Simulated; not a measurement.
# ThP (zincblende): from the first guess to the electronic structure, part 2 of 2

Aim: bring ThP (zincblende) to zero pressure, then compute its bands, density of states and charges. The cell was built by placing the elements on the sites of a structure type; the runs don't test whether it is the stable form.

DFT LDA, scalar-relativistic, plane waves, PAW. Earlier steps stand in the parts before.

### Step 10. Volume 31.844 Å³/atom

input.yaml reads:

```yaml
crystal:
  lattice:
    - [0.0, 3.1696414612, 3.1696414612]
    - [3.1696414612, 0.0, 3.1696414612]
    - [3.1696414612, 3.1696414612, 0.0]
  atoms:
    - { symbol: Th, position: [0.0, 0.0, 0.0] }
    - { symbol: P, position: [0.25, 0.25, 0.25] }
basis:
  ecutwfc: 420
  ecutrho_ratio: 4
kpoints:
  mp_grid: { grid: [8, 8, 8] }
hamiltonian:
  xc: lda
scf:
  occupations: { method: gaussian, width: 0.05 }
output:
  forces: true
  stress: true
  eigenvalues: true
```

On the command line:

```
$ dft run input.yaml --threads 4 --pin off --max-ram 4096MiB --backend cpu --events-out ev --progress --plain --runs-dir out
```

The program printed, shortened:

```text
Warning: RAYON_NUM_THREADS=4 ignored (pool sized by the plan → 4); use --threads N
[...]
Pseudopotentials: kind: paw
Pseudopotential: Th, paw, valence charge 12, recommended cutoff 420 eV (normal), Th.paw
Pseudopotential: P, paw, valence charge 5, recommended cutoff 420 eV (normal), P.paw
Functional definition: SPW92
[...]
Crystal: 2 atoms, lattice volume = 63.688 Å³
Basis set: ecut = 420 eV, 1243 PW (Γ)
Bands: 13, of which v1, the nominal top of the filled ones, is band 9 counted from 1 (8 counted from 0)
Symmetry: 24 space group operations
Space group: F-43m (ITA 216), of the structure as read, at distance tolerance 4.0e-5 Å
k-points: 29 of 512 (time reversal used)
[...]
SCF iter   1: F=—  HF=-13599.587480 eV  |F-HF|=—  |Δ(HF+E_count)|=         —  Δρ=4.40e-3  dr2=1.01e-2  ethr=1.77e-3  ⟨swp⟩=5.8  Hψ=2097  notcnv=0
[...]
SCF iter   6: F=-13599.583719 eV  HF=-13599.583719 eV  |F-HF|=3.65e-9  |Δ(HF+E_count)|=   2.95e-7  Δρ=6.93e-6  dr2=2.04e-8  ethr=5.88e-10  ⟨swp⟩=8.4  Hψ=2190  notcnv=0
[...]
SCF converged after 6 iterations
Free energy (F): -13599.583719 eV
[...]
E sigma→0 (E₀):  -13599.582643 eV
Entropy (-TS):   -0.002152 eV (-1.076 meV/atom)
Fermi energy:    9.438453 eV
[...]
--- Forces (eV/Å), atoms counted from 1 ---
  atom   1  Th     0.00000000     0.00000000     0.00000000
  atom   2  P     -0.00000000     0.00000000     0.00000000
[...]
--- Stress (GPa, compression-positive) ---
       -0.000006       0.000000      -0.000000
        0.000000      -0.000006       0.000000
       -0.000000       0.000000      -0.000006
  P = ⅓ Tr σ = -0.0000 GPa (-0.000 kbar)
--- Band table (eV; the first three rows and the last of 29) ---
  k-point 0: bands = ["-30.7303", "-8.4658", "-8.4658", "-8.4658", "-1.2122", "6.0361", "6.0361", "6.0361", "8.9165", "10.8543", "10.8543", "10.8644", "10.8644"]
[...]
```

Wall time 1.7 s (4 threads of Arm Neoverse N1, shared host); peak memory 0.35 GiB.

In short: volume 31.844 Å³/atom, pressure 0.00 GPa, no gap.

### Step 11. The volume search in one table

```
step  level   mesh  relaxed  volume (Å³/atom)  pressure (GPa)
   2    LDA  6×6×6  nothing            40.752          -11.22
   3    LDA  6×6×6  nothing            38.715           -9.86
   4    LDA  6×6×6  nothing            36.779           -8.06
   5    LDA  6×6×6  nothing            34.940           -5.74
   6    LDA  6×6×6  nothing            33.193           -2.83
   7    LDA  6×6×6  nothing            31.875           -0.07
   8    LDA  8×8×8  nothing            31.875           -0.07
   9    LDA  8×8×8  nothing            31.748            0.23
  10    LDA  8×8×8  nothing            31.844            0.00
```

The cell before and after:

| cell as typed | before | after | change |
| --- | --- | --- | --- |
| a (Å) | 4.867 | 4.483 | -7.9 % |
| b (Å) | 4.867 | 4.483 | -7.9 % |
| c (Å) | 4.867 | 4.483 | -7.9 % |
| volume (Å³/atom) | 40.752 | 31.844 | -21.9 % |
| shortest distance (Å) | 2.980 | 2.745 | -7.9 % |
| space group | F-43m | F-43m | same |

### Step 12. A single point with the electronic structure

input.yaml: that of step 10 with these lines changed.

```diff
@@ -13,2 +13,7 @@
   mp_grid: { grid: [8, 8, 8] }
+  band_path:
+    path:
+      - [[0.0, 0.0, 0.0], [-0.5, -0.5, 0.0], [-0.375, -0.375, 0.25]]
+      - [[-0.375, 0.0, 0.375], [0.0, 0.0, 0.0], [0.0, 0.0, 0.5], [-0.5, -0.25, 0.25], [-0.5, -0.5, 0.0]]
+    npoints: 14
 hamiltonian:
@@ -17,2 +22,3 @@
   occupations: { method: gaussian, width: 0.05 }
+  n_extra_bands: 12
 output:
@@ -21 +27,9 @@
   eigenvalues: true
+  populations: true
+  hubbard: { sites: [{ species: Th, l: f }] }
+  dos: { projected: true, de: 0.02, nscf_kmesh: { grid: [12, 12, 12] } }
+  bader: false
+  write_density: true
+  write_potential: true
+  elf: true
+  volumetric_format: npy
```

On the command line:

```
$ dft run input.yaml --threads 4 --pin off --max-ram 4096MiB --backend cpu --events-out ev --progress --plain --runs-dir out
```

The program printed:

```text
Warning: RAYON_NUM_THREADS=4 ignored (pool sized by the plan → 4); use --threads N
Th: projections on atomic orbitals take those of the free atom [Xe 4f14 5d10] 5f0 6s2 6p6 6d2 7s2, of charge +0.00 (hamiltonian.pseudopotentials.projection_atoms); the dataset's partial waves leave at most 9.8e-5 of an orbital's norm unspanned inside its sphere
scf.n_extra_bands = 12 over 9 filled bands (N_el = 17.0): the run solves 21 bands
Engine: dft, aarch64-unknown-linux-gnu
Pseudopotentials: kind: paw
Pseudopotential: Th, paw, valence charge 12, recommended cutoff 420 eV (normal), Th.paw
Pseudopotential: P, paw, valence charge 5, recommended cutoff 420 eV (normal), P.paw
Functional definition: SPW92
  exchange = slater_x
  correlation = pw_c
Crystal: 2 atoms, lattice volume = 63.688 Å³
Basis set: ecut = 420 eV, 1243 PW (Γ)
Bands: 21, of which v1, the nominal top of the filled ones, is band 9 counted from 1 (8 counted from 0)
Symmetry: 24 space group operations
Space group: F-43m (ITA 216), of the structure as read, at distance tolerance 4.0e-5 Å
k-points: 29 of 512 (time reversal used)
Non-local potential: Th, projectors of the file, l = 0: 3, l = 1: 2, l = 2: 2, l = 3: 3
Non-local potential: P, projectors of the file, l = 0: 2, l = 1: 2, l = 2: 2
PAW form: soft (Blöchl's): semilocal exchange-correlation on the pseudo side does not see the compensation charge
PAW frozen core: Th, regenerated for the run's functional, and the local potential with it (the file was generated under x = pbe(κ = 0.804, μ = 0.2195149727645171), c = pbe(β = 0.06672455060314922))
PAW frozen core: P, regenerated for the run's functional, and the local potential with it (the file was generated under x = pbe(κ = 0.804, μ = 0.2195149727645171), c = pbe(β = 0.06672455060314922))
PAW one-centre angular grid: Th, 590 points (default); XC on 64 Gauss nodes
PAW one-centre angular grid: P, 110 points (default); XC on 64 Gauss nodes
Initial density: superposition of atomic densities (neutral atoms: chi_scale 0, normalization atom), corrected by the library's trained network
Initial wavefunctions: pseudopotential atomic-orbital guess
Functional: x = slater, c = lda
SCF iter   1: F=—  HF=-13599.586799 eV  |F-HF|=—  |Δ(HF+E_count)|=         —  Δρ=4.43e-3  dr2=1.06e-2  ethr=1.77e-3  ⟨swp⟩=6.2  Hψ=3377  notcnv=0  defer=9
preconditioner: auto → none  [insulator: Δε(μ)=0.053 eV  Ē_g=6.875 eV  σ=0.050 eV  W_gap=0.53  n_scr=14 (ndim 8)  ℏωp=14.0 eV  f_vac=0.000  D(μ)=1.65/eV (n_scr^D=14)  ε∞_Penn≈5.1]
SCF iter   2: F=—  HF=-13599.583869 eV  |F-HF|=—  |Δ(HF+E_count)|=   2.93e-3  Δρ=1.96e-3  dr2=1.48e-3  ethr=6.21e-5  ⟨swp⟩=2.1  Hψ=1095  notcnv=0  defer=52
SCF iter   3: F=—  HF=-13599.583714 eV  |F-HF|=—  |Δ(HF+E_count)|=   1.55e-4  Δρ=3.04e-4  dr2=3.88e-5  ethr=8.68e-6  ⟨swp⟩=2.4  Hψ=601  notcnv=0  defer=52
SCF iter   4: F=—  HF=-13599.583719 eV  |F-HF|=—  |Δ(HF+E_count)|=   5.25e-6  Δρ=3.56e-5  dr2=4.21e-7  ethr=2.28e-7  ⟨swp⟩=2.4  Hψ=712  notcnv=0  defer=52
iter 5 did not close the SCF: its close was put off for the readings that it lacked (scf_convergence_deferred on its scf_iter line)
SCF iter   5: F=-13599.583719 eV  HF=-13599.583719 eV  |F-HF|=1.57e-9  |Δ(HF+E_count)|=   2.02e-7  Δρ=7.52e-6  dr2=2.72e-8  ethr=2.47e-9  ⟨swp⟩=2.2  Hψ=711  notcnv=0  defer=52
SCF iter   6: F=-13599.583719 eV  HF=-13599.583719 eV  |F-HF|=2.20e-10  |Δ(HF+E_count)|=   6.68e-9  Δρ=8.00e-7  dr2=4.16e-10  ethr=1.60e-10  ⟨swp⟩=13.7  Hψ=4473  notcnv=0
SCF 1 converged in 6 iterations: F = -13599.583719 eV  dr2 = 4.16e-10
NSCF: frozen V_eff on 86 k-points
NSCF: frozen V_eff on 72 k-points
SCF converged after 6 iterations
Free energy (F): -13599.583719 eV
Harris-Foulkes:  -13599.583719 eV  (|F-HF|=2.20e-10)
Internal energy: -13599.581568 eV  (E = F + TS)
E sigma→0 (E₀):  -13599.582643 eV
Entropy (-TS):   -0.002151 eV (-1.076 meV/atom)
Fermi energy:    9.438467 eV
--- Per-component energies (eV) ---
  E_band       = -65.786551
  E_kinetic    = 295.859065
  E_local      = -590.183351  (includes V_loc(G=0)·N_el)
  E_nonlocal   = 196.957030
  E_hartree    = 163.852915
  E_xc         = -447.162152
  E_vxc        = -239.287507  (∫ρ·V_xc dr)
  E_paw        = -12229.943456  (= ΣΔE_a)
  E_vpaw       = -56.837538  (= ΣTr[D̂ρ^β])
  E_aug_tail   = 0.000002  (compensation charges beyond the density's cutoff)
  E_ewald      = -989.319852
  E_core_change = 0.358230  (= ΣΔE_core)
  E_smearing   = -0.002151  (= −TS)
  E_closure    = -0.000000  (closes the sum)
  Σ components = -13599.583719   (vs F -13599.583719, Δ=0.00e0)
--- Forces (eV/Å), atoms counted from 1 ---
  atom   1  Th     0.00000000     0.00000000    -0.00000000
  atom   2  P     -0.00000000     0.00000000     0.00000000
  max |Σ_I F_I| component: 6.94e-17 eV/Å
--- Stress (GPa, compression-positive) ---
       -0.000001       0.000000      -0.000000
        0.000000      -0.000001       0.000000
       -0.000000       0.000000      -0.000001
  P = ⅓ Tr σ = -0.0000 GPa (-0.000 kbar)
--- Band table (eV; the first three rows and the last of 29) ---
  k-point 0: bands = ["-30.7302", "-8.4657", "-8.4657", "-8.4657", "-1.2121", "6.0361", "6.0361", "6.0361", "8.9166", "10.8543", "10.8543", "10.8644", "10.8644", "10.8644", "11.4464", "11.4464", "11.4464", "13.1161", "15.9650", "15.9650", "15.9650"]
  k-point 1: bands = ["-30.7283", "-8.5506", "-8.4753", "-8.4753", "-1.0505", "5.9082", "6.1210", "6.1210", "9.2797", "10.4961", "10.4961", "10.8249", "11.1227", "11.1227", "11.4494", "11.5279", "11.5279", "13.2734", "15.5670", "16.1739", "16.1739"]
  k-point 2: bands = ["-30.7235", "-8.7432", "-8.4984", "-8.4984", "-0.6891", "5.8638", "6.3140", "6.3140", "9.8360", "10.2890", "10.2890", "10.7631", "11.2063", "11.2063", "11.4568", "11.6973", "11.6973", "13.6955", "14.5118", "16.0424", "16.0424"]
  k-point 28: bands = ["-30.7122", "-8.9322", "-8.7118", "-8.6313", "0.1603", "6.0938", "6.3713", "7.6359", "9.1584", "10.2421", "10.6016", "10.8284", "11.0721", "11.3658", "11.6396", "11.7235", "11.7374", "12.5322", "13.8408", "15.2664", "17.3269"]
--- Löwdin populations: 2 sites ---
  site symbol       q [e]
     0     Th     11.7494
     1      P      5.1720
  spilling = 0.004627 (of n_electrons = 17.000000)
--- Occupation matrices: 1 shell (Löwdin-built; ε = 2.00e-2, provisional) ---
  Th0 f_5F: site group Td (-43m)
  Th0 f_5F -      Tr n = 0.2423  λ = 0.024 0.024 0.024 0.038 0.038 0.038 0.054  [7× z3 0.14 (T1 0.43) T1(0.43)]
  Tr n, λ and their labels are of the run-group-symmetrised matrices; stabiliser: 48 of 48 elements of G0×{1,Θ} (closed), max defect 1.8e-16 at τ = 4.2e-3
```

Wall time 8.3 s (4 threads of Arm Neoverse N1, shared host); peak memory 0.38 GiB.

Result: volume 31.844 Å³/atom, pressure 0.00 GPa, a metal on this mesh.

Band energies at the corners of the path (eV from the Fermi level), the three nearest on each side:

```
point             filled           empty
    Γ  -3.40 -3.40 -0.52  1.42 1.42 1.43
    X  -1.70 -1.70 -0.17  0.75 1.24 1.45
    U  -2.25 -2.10 -0.42  0.99 1.06 1.48
    K  -2.25 -2.10 -0.42  0.99 1.06 1.48
    L  -2.97 -2.90 -2.90  0.60 0.89 1.02
    W  -3.07 -1.80 -0.28  0.80 1.16 1.39
```

Bands that cross the Fermi level on the path (counted from 0), with the number of crossings: 8: 6.

The density of states, summed over windows 1 eV wide (Fermi level at zero):

```
from  to  total  Th 5f  Th 6d  P 3p
  -7  -6   0.00   0.00   0.00  0.00
  -6  -5   0.00   0.00   0.00  0.00
  -5  -4   0.21   0.01   0.07  0.10
  -4  -3   2.13   0.09   0.60  1.14
  -3  -2   3.25   0.19   1.00  1.90
  -2  -1   0.42   0.05   0.07  0.28
  -1   0   0.87   0.09   0.61  0.05
   0   1   3.11   1.36   1.31  0.14
   1   2   7.90   6.85   0.76  0.05
   2   3   6.16   4.23   1.64  0.15
   3   4   1.60   0.43   0.63  0.19
   4   5   1.37   0.19   0.57  0.20
```

Below -7 eV the file holds 1.8 more states, down to its end at -10 eV.


The maps below are laid out on this run's own conventional cell (a, b, c = 6.339, 6.339, 6.339 Å).

Density in a lattice plane of the grid's cell (edges 6.34 and 6.34 Å, at 0.000 of the third edge), which holds Th.

Ten even steps from ' ' (0.02 e/Å³) to '@' (1.55 e/Å³):
```
++##@@%%--..                          ..--%%@@##
@@@@%%++::..                          ..::++%%@@
**++==::..                              ..::==++
........                                  ......
                                                
                  ..............                
                ..::==++**++==::..              
              ..::++%%@@@@@@%%++::..            
              ..--%%@@##++##@@%%--..            
              ..==@@@@==--==@@@@==..            
              ..--%%@@##++##@@%%--..            
              ..::++%%@@@@@@%%++::..            
                ..::==++**++==::..              
                  ..............                
                                                
........                                  ......
**++==::..                              ..::==++
@@@@%%++::..                          ..::++%%@@
++##@@%%--..                          ..--%%@@##
--==@@@@==..                          ..==@@@@==
```
Columns run along the first of these edges and rows up along the second, over one cell in 24 and 20 even steps from the bottom left corner. Atoms in the plane (fractional): Th at (0.00, 0.00), Th at (0.50, 0.50).

ELF in the same plane.

Ten even steps from '0' (0.03) to '9' (0.83):
```
138962000000000000026983
899841111100000111114899
987422233210001233222478
332123554210001245532123
000135653100000135653100
001245532123332123554210
001233222478987422233210
000111114899899841111100
000000026983138962000000
000000027960006972000000
000000026983138962000000
000111114899899841111100
001233222478987422233210
001245532123332123554210
000135653100000135653100
332123554210001245532123
987422233210001233222478
899841111100000111114899
138962000000000000026983
006972000000000000027960
```
Columns run along the first of these edges and rows up along the second, over one cell in 24 and 20 even steps from the bottom left corner. Atoms in the plane (fractional): Th at (0.00, 0.00), Th at (0.50, 0.50).

Both are smooth fields of the valence electrons: close to the nuclei they are not physical.

Maxima of ELF outside the ion cores: 0.84 in the shell around P, 0.8 Å from P; 0.52 between the atoms, 2.7 Å from Th.

ELF in the plane through atom 1 (Th) and two of its nearest P neighbours, 7.2 Å on a side, that atom in the middle and its first bond to the right.

Values, 10 rows by 13 columns:
```
0.66 0.41 0.14 0.67 0.80 0.81 0.69 0.32 0.11 0.08 0.05 0.05 0.13
0.01 0.74 0.41 0.79 0.11 0.10 0.80 0.57 0.11 0.04 0.05 0.10 0.22
0.71 0.80 0.29 0.78 0.71 0.76 0.78 0.40 0.08 0.07 0.15 0.19 0.23
0.28 0.20 0.18 0.47 0.45 0.37 0.40 0.21 0.08 0.51 0.75 0.76 0.62
0.21 0.37 0.37 0.16 0.44 0.76 0.22 0.76 0.38 0.77 0.43 0.34 0.81
0.25 0.40 0.38 0.14 0.44 0.79 0.26 0.76 0.39 0.76 0.46 0.35 0.81
0.44 0.23 0.16 0.10 0.05 0.22 0.53 0.37 0.16 0.56 0.68 0.53 0.32
0.78 0.43 0.08 0.05 0.06 0.08 0.14 0.26 0.32 0.18 0.26 0.77 0.64
0.81 0.51 0.09 0.04 0.06 0.12 0.25 0.44 0.44 0.17 0.47 0.82 0.01
0.38 0.10 0.06 0.30 0.51 0.50 0.35 0.24 0.21 0.12 0.08 0.42 0.76
```
Atoms in the plane (Å from the middle): P (-0.9, 2.6), Th (0.0, 0.0), P (2.7, 0.0).

### Step 13. Outcome

What follows sums up all 2 parts. Changes of volume or cell count from the first structure of part 1.

| quantity | value |
| --- | --- |
| space group | F-43m (No. 216) |
| conventional cell | a = 6.339 Å, b = 6.339 Å, c = 6.339 Å, α = 90.00°, β = 90.00°, γ = 90.00° |
| volume | 31.844 Å³/atom |
| pressure | 0.00 GPa |
| gap | none (metal) |
| states at the Fermi level | 2.0 per eV per cell |
| highest ELF outside the cores | 0.84, about 0.8 Å from P |

Over the 9 runs shown the cell moved from 40.75 to 31.84 Å³/atom, a change of -21.9 %, where the pressure is zero within 0.01 GPa. Bands cross the Fermi level, so it is a metal at this level; the largest share of the states at the Fermi level is Th 6d (63 % of the projected weight). Spin–orbit coupling is left out, though the cell holds Th; in elements this heavy it can shift levels and gaps by tenths of an eV.
